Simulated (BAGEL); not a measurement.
**AlHCl2O (AlCl2(OH)) at HF/STO-3G (density fitting with qzvpp-jkfit)**

Aim: the vertical ionisation energy of AlHCl2O (AlCl2(OH)) at HF/STO-3G (density fitting with qzvpp-jkfit), from 2 runs. 

Program for the calculation: BAGEL 1.2.2.

20 further runs of the same task are left out: 20 set aside as unsound or not needed.

## Step 1: The structure to begin with

The species is AlHCl2O (5 atoms), meant as a singlet with charge 0. As SMILES, `[OH][Al]([Cl])[Cl]`. The shape comes from GFN2-xTB, which is rough for such elements, and wasn't checked as a minimum.

Bond lengths: Al1–Cl2 2.030 Å, Al1–Cl3 2.029 Å, Al1–O4 1.640 Å, O4–H5 0.946 Å. Angles: Cl2–Al1–Cl3 122.7°, Cl2–Al1–O4 118.6°, Cl3–Al1–O4 118.7°, Al1–O4–H5 179.3°.

## Step 2: A single-point energy at HF/STO-3G (density fitting with qzvpp-jkfit)

Input file hf.json:

```json
{ "bagel": [

{
  "title": "molecule",
  "basis": "sto-3g",
  "df_basis": "qzvpp-jkfit",
  "angstrom": true,
  "geometry": [
    { "atom": "Al", "xyz": [       0.230780,       0.385800,      -0.074320 ] },
    { "atom": "Cl", "xyz": [       2.254930,       0.306210,      -0.199310 ] },
    { "atom": "Cl", "xyz": [      -0.812370,       2.114450,      -0.277420 ] },
    { "atom": "O", "xyz": [      -0.594660,      -1.004120,       0.200170 ] },
    { "atom": "H", "xyz": [      -1.078680,      -1.802350,       0.350870 ] }
  ]
},

{ "title": "hf" },

{ "title": "print", "file": "orbitals.molden", "orbitals": true }

]}
```

Command:

```bash
$ BAGEL_NUM_THREADS=1 BAGEL hf.json > hf.out
```

Standard output:

```text
* using 1 threads per process

  ===============================================================
  ===============================================================

  *** Geometry ***

  { "atom" : "Al", "xyz" : [      0.436111,      0.729056,     -0.140444 ] },
  { "atom" : "Cl", "xyz" : [      4.261200,      0.578653,     -0.376641 ] },
  { "atom" : "Cl", "xyz" : [     -1.535157,      3.995731,     -0.524248 ] },
  { "atom" : "O", "xyz" : [     -1.123745,     -1.897512,      0.378266 ] },
  { "atom" : "H", "xyz" : [     -2.038410,     -3.405948,      0.663048 ] },

  Number of auxiliary basis functions:      479

  Since a DF basis is specified, we compute 2- and 3-index integrals:
    o Being stored without compression. Storage requirement is 0.004 GB

  Number of basis functions:       33
  Number of electrons      :       56

    * METHOD: MOLECULE                             0.16

  *** RHF ***

  === Nuclear Repulsion ===
   248.9382406072

      * DIIS with orbital gradients will be used.

  === RHF iteration (sto-3g) ===
      0      -1222.69941853          0.01514890           0.03
      1      -1222.78927516          0.00361712           0.03
      2      -1222.79400605          0.00057490           0.03
      3      -1222.79415558          0.00008427           0.03
      4      -1222.79415951          0.00001707           0.03
      5      -1222.79415973          0.00000450           0.03
      6      -1222.79415974          0.00000076           0.02
      7      -1222.79415974          0.00000009           0.02
      8      -1222.79415974          0.00000002           0.03
      9      -1222.79415974          0.00000001           0.03
    * SCF iteration converged.

    * Permanent dipole moment:
           (    0.601595,     1.000238,    -0.196113) a.u.

    * METHOD: HF                                   0.34

    * METHOD: PRINT                                0.00

  ===============================================================
```

Run time: 0.64 s. Hardware: 1 thread of Arm Neoverse V1, shared host.

## Step 3: The doublet cation at the same level

Input file input.json:

```json
{ "bagel": [

{
  "title": "molecule",
  "basis": "sto-3g",
  "df_basis": "qzvpp-jkfit",
  "angstrom": true,
  "geometry": [
    { "atom": "Al", "xyz": [       0.230780,       0.385800,      -0.074320 ] },
    { "atom": "Cl", "xyz": [       2.254930,       0.306210,      -0.199310 ] },
    { "atom": "Cl", "xyz": [      -0.812370,       2.114450,      -0.277420 ] },
    { "atom": "O", "xyz": [      -0.594660,      -1.004120,       0.200170 ] },
    { "atom": "H", "xyz": [      -1.078680,      -1.802350,       0.350870 ] }
  ]
},

{ "title": "uhf", "charge": 1, "nopen": 1 },

{ "title": "print", "file": "orbitals.molden", "orbitals": true }

]}
```

Command:

```bash
$ BAGEL_NUM_THREADS=1 BAGEL input.json > input.out
```

Standard output:

```text
* using 1 threads per process

  ===============================================================
  ===============================================================

  *** Geometry ***

  { "atom" : "Al", "xyz" : [      0.436111,      0.729056,     -0.140444 ] },
  { "atom" : "Cl", "xyz" : [      4.261200,      0.578653,     -0.376641 ] },
  { "atom" : "Cl", "xyz" : [     -1.535157,      3.995731,     -0.524248 ] },
  { "atom" : "O", "xyz" : [     -1.123745,     -1.897512,      0.378266 ] },
  { "atom" : "H", "xyz" : [     -2.038410,     -3.405948,      0.663048 ] },

  Number of auxiliary basis functions:      479

  Since a DF basis is specified, we compute 2- and 3-index integrals:
    o Being stored without compression. Storage requirement is 0.004 GB

  Number of basis functions:       33
  Number of electrons      :       56

    * METHOD: MOLECULE                             0.16

  *** Open-shell HF ***

  === Nuclear Repulsion ===
   248.9382406072

      * DIIS with orbital gradients will be used.

  === UHF iteration (sto-3g) ===
      0      -1222.42849080          0.02677744           0.06
      1      -1222.53263130          0.00529143           0.05
      2      -1222.53632251          0.00117935           0.05
      3      -1222.53664913          0.00037839           0.05
      4      -1222.53672312          0.00005286           0.05
      5      -1222.53672914          0.00001082           0.05
      6      -1222.53672996          0.00000296           0.05
      7      -1222.53673015          0.00000108           0.05
      8      -1222.53673019          0.00000043           0.05
      9      -1222.53673019          0.00000030           0.05
     10      -1222.53673019          0.00000027           0.05
     11      -1222.53673019          0.00000026           0.05
     12      -1222.53673019          0.00000025           0.05
     13      -1222.53673019          0.00000022           0.05
     14      -1222.53673019          0.00000011           0.05
     15      -1222.53673019          0.00000005           0.05
     16      -1222.53673019          0.00000002           0.05
     17      -1222.53673019          0.00000001           0.05
    * SCF iteration converged.

    * S^2 (UHF) is 0.7544

    * Permanent dipole moment:
           (    1.965689,     3.291341,    -0.646584) a.u.

    * METHOD: UHF                                  1.03

    * METHOD: PRINT                                0.00

  ===============================================================
```

Run time: 1.3 s. Hardware: 1 thread of Arm Neoverse V1, shared host.

## Step 4: Summary of results

Level: HF/STO-3G (density fitting with qzvpp-jkfit).

```
                                          quantity           value
                     singlet AlHCl2O: total energy  -1222.79416 Eh
                    singlet AlHCl2O: dipole moment          3.01 D
                      singlet AlHCl2O: HOMO energy        -9.75 eV
                      singlet AlHCl2O: LUMO energy         7.69 eV
                    singlet AlHCl2O: HOMO–LUMO gap        17.43 eV
                      doublet cation: total energy  -1222.53673 Eh
                              doublet cation: ⟨S²⟩           0.754
vertical ionisation energy (to the doublet cation)        7.005 eV
```

What this shows: The vertical ionisation energy comes to 7.01 eV (676 kJ/mol). The negative HOMO energy of the first species, 9.75 eV, lies 2.74 eV above that difference. In a minimal basis such a difference can be off by several eV, whatever the method.
